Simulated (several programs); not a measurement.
# Many methods on one cell: TlF (NiAs type)

TlF in the NiAs structure, relaxed with r2SCAN in the unnamed code, was computed with several methods. Space group P6_3/mmc (No. 194), hexagonal; conventional cell a = 3.775 Å, c = 6.964 Å, 21.49 Å³ an atom. Tl has 6 F at 2.79 Å; F has 6 Tl at 2.79 Å. Note: simulated data, non-magnetic, for a generated structure that need not be the stable one.

```xyz
4
Lattice="3.7754 0.0000 0.0000 -1.8877 3.2696 0.0000 0.0000 0.0000 6.9638" Properties=species:S:1:pos:R:3 pbc="T T T"
Tl    0.0000    0.0000    0.0000
Tl    0.0000    0.0000    3.4819
F     0.0000    2.1797    1.7410
F     1.8877    1.0899    5.2229
```

Gaps and times are for a single point on this cell; volume and bulk modulus come from each method's own relaxation or energy curve at fixed shape, which is too stiff where a cell has free coordinates or axes. Times are rough, from shared hosts (Arm Neoverse V2; Intel Xeon Processor @ 2.50GHz), and each method has its own mesh and cell size. A double dagger marks a value from a curve with shape and coordinates held. A star marks a curve whose lowest point is an end point. PM6 (MOPAC), PM7 (MOPAC), GFN1-xTB (tblite), GFN2-xTB (tblite) treat a cluster of cells at its zone centre, which samples few k points: where these miss a band edge, the gap comes out too large for that reason alone. Gaps from k meshes are read at a limited set of points (mesh, symmetry points, PBE's band edges), so each method's own least gap may be somewhat smaller. xTB and the PM methods were fitted mostly to molecules, and can miss a solid's gap by electronvolts. Minimal bases can be far off for gaps. Times of the plane-wave ladder aren't listed, since it ran on unlike processors and cards. GLLB-SC's gap includes the derivative discontinuity. G0W0 is at finite bands, cutoff and mesh. d marks a direct gap, i an indirect one (no mark: not told apart), a dash a value that wasn't computed or didn't pass its checks.

```
                               method              kind  gap (eV)  own volume (Å³/atom)  bulk modulus (GPa)  atoms computed  processor time
                               PBEsol         semilocal         –                 21.01                   –               4               –
 light PBE (260 eV and a coarse mesh)  light plane-wave    2.15 d                     –                   –               4           1.2 s
                    GFN1-xTB (tblite)     tight binding      2.02                     –                   –         cluster               –
                          PM6 (MOPAC)    semi-empirical      2.62                     –                   –         cluster               –
                    GFN2-xTB (tblite)     tight binding      5.52                     –                   –         cluster               –
                                  PBE         semilocal    2.11 d                 22.97                   –               4               –
                          PM7 (MOPAC)    semi-empirical      9.24                     –                   –         cluster               –
                                  LDA         semilocal    1.96 d                 19.61                   –               4               –
                       PBE/SZV (CP2K)       small basis    1.57 d               23.49*‡                   –               4               –
                               r2SCAN         semilocal    2.50 d                 21.49                   –               4               –
               PBE/single zeta (GPAW)       small basis    1.61 d                     –                   –               4               –
                      PBE/DZVP (CP2K)       small basis    2.07 d                23.12‡                   –               4               –
                       GLLB-SC (GPAW)   model potential      4.38                     –                   –               4               –
                              PBE+SOC         semilocal    1.96 d                     –                   –               4               –
   G0W0@LDA (140 eV screening cutoff)         many-body      3.29                     –                   –               4               –
G0W0@r2SCAN (140 eV screening cutoff)         many-body      3.45                     –                   –               4               –
                                HSE06            hybrid    3.14 d                 22.60                   –               4               –
                                 PBE0            hybrid    3.81 d                     –                   –               4               –
                             DDH-PBE0            hybrid    3.61 d                     –                   –               4               –
 G0W0@HSE06 (140 eV screening cutoff)         many-body      3.82                     –                   –               4               –
                            HSE06+SOC            hybrid    3.00 d                     –                   –               4               –
   G0W0@PBE (210 eV screening cutoff)         many-body      3.32                     –                   –               4               –
```

Against HSE06 (3.14 eV) and with closed or daggered gaps left aside, the nearest gap at the points sampled is that of HSE06+SOC (-0.14 eV) and the farthest that of PM7 (MOPAC) (+6.10 eV). HSE06 is only a yardstick of convenience, and nearness to it can be luck.

Volumes against r2SCAN's: PBEsol -2.2 %, PBE +6.9 %, LDA -8.8 %, HSE06 +5.2 %.

Only the rows marked +SOC include spin-orbit coupling.
